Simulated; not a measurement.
**RbOsRu: a trial structure relaxed**

The task: take a trial cell of RbOsRu to zero force and stress.

Program: an electronic-structure code. Level of theory: DFT PBE, scalar-relativistic, plane waves, PAW. These are calculated values, not measurements.

1 further run of the same task is left out (it didn't finish).

### 1 The starting structure

Symmetry: P3m1, No. 156, trigonal system. Conventional cell: a = 4.919 Å, b = 4.919 Å, c = 18.000 Å, α = 90.00°, β = 90.00°, γ = 120.00°. Rb (site symmetry 3m) has 3 Os at 3.40 Å and 3 Ru at 3.41 Å as nearest neighbours. Ru (site symmetry 3m) has 3 Rb at 3.41 Å as nearest neighbours. Os (site symmetry 3m) is surrounded by 3 Rb at 3.40 Å.

Coordinates:

```
CELL_PARAMETERS angstrom
4.91870 0.00000 0.00000
-2.45935 4.25972 0.00000
0.00000 0.00000 18.00000
ATOMIC_POSITIONS crystal
Rb 0.00000 0.00000 0.50067
Ru 0.33333 0.66667 0.39532
Os 0.66667 0.33333 0.60468
```

A structure generator made this guess: The dimensions are guesses.

Only a and b are periodic; c spans vacuum, so the box's volume, pressure and space group aren't properties of the sheet.

### 2 The guess as it stands, on a coarse mesh

The input, input.yaml:

```yaml
crystal:
  lattice:
    - [4.91870357, 0.0, 0.0]
    - [-2.45935123, 4.25972207, 0.0]
    - [0.0, 0.0, 18.0]
  atoms:
    - { symbol: Rb, position: [0.0, 0.0, 0.50066667] }
    - { symbol: Ru, position: [0.33333333, 0.66666667, 0.3953234] }
    - { symbol: Os, position: [0.66666667, 0.33333333, 0.6046766] }
  periodic: [true, true, false]
basis:
  ecutwfc: 420
kpoints:
  mp_grid: { grid: [6, 6, 1] }
hamiltonian:
  xc: pbe
scf:
  occupations: { method: gaussian, width: 0.1 }
  lower_state_search: "off"
output:
  forces: true
  stress: true
  eigenvalues: true
```

Launch:

```
> dft run input.yaml --threads 1 --pin off --max-ram 2560MiB --backend cpu --events-out ev --progress --plain --runs-dir out
```

The log of the run, shortened:

```text
Warning: crystal.periodic: the lattice vector that does not repeat stood 0.000° off the slab's normal, 18.000 Å along it as the deck builds it. The run solves the slab on a vector along the normal, 31.337 Å long, with every atom where it was (on the deck's vector they left 14.23 Å outside [...]
Warning: the atoms were moved onto the symmetric positions of the space group found under crystal.symmetry.tolerance 1.0e-5 (fractional; no operation is sought that the atoms, as they stand in a round, miss by more than twice it, and no atom is moved by as much as it), and the run uses [...]
Warning: RAYON_NUM_THREADS=1 ignored (pool sized by the plan → 1); use --threads N
[...]
Pseudopotentials: kind: paw
Pseudopotential: Rb, paw, valence charge 9, recommended cutoff 420 eV (normal), Rb.paw
Pseudopotential: Ru, paw, valence charge 16, recommended cutoff 420 eV (normal), Ru.paw
Pseudopotential: Os, paw, valence charge 16, recommended cutoff 420 eV (normal), Os.paw
Functional definition: PBE
[...]
Symmetry: 6 space group operations
Space group: P3m1 (ITA 156), of the structure as read, at distance tolerance 8.7e-5 Å
k-points: 7 of 36 (time reversal used)
[...]
SCF iter   1: F=—  HF=-20516.725432 eV  |F-HF|=—  |Δ(HF+E_count)|=         —  Δρ=5.18e-2  dr2=1.34e2  ethr=1.77e-3  ⟨swp⟩=9.1  Hψ=953  notcnv=0
[...]
SCF iter  25: F=-20515.136452 eV  HF=-20515.136452 eV  |F-HF|=1.80e-8  |Δ(HF+E_count)|=   3.61e-8  Δρ=8.61e-7  dr2=8.48e-9  ethr=2.44e-10  ⟨swp⟩=4.4  Hψ=707  notcnv=0
[...]
SCF converged after 25 iterations
Free energy (F): -20515.136452 eV
[...]
E sigma→0 (E₀):  -20515.022209 eV
Entropy (-TS):   -0.228485 eV (-76.162 meV/atom)
Fermi energy:    -4.754255 eV
[...]
--- Forces (eV/Å), atoms counted from 1 ---
  atom   1  Rb    -0.00000000    -0.00000000    -0.02649056
  atom   2  Ru     0.00000000    -0.00000000     0.39207369
  atom   3  Os    -0.00000000     0.00000000    -0.36561374
[...]
--- 2D stress c σ (N/m, compression-positive) ---
       -1.472507       0.000000       0.000000
        0.000000      -1.472507       0.000000
        0.000000       0.000000       0.000000
  P = ½ c Tr σ = -1.4725 N/m
--- Band table (eV; the first three rows and the last of 7) ---
[... band rows left out ...]
[...]
```

Run time: 23 s. Hardware: 1 thread of Intel Xeon at 2.70GHz, shared host; peak memory 0.67 GiB.

From the probe: largest force 0.39 eV/Å, gap on this mesh none (metal). A cheap, loose relaxation comes first.

(Part 1 of 3 ends here.)
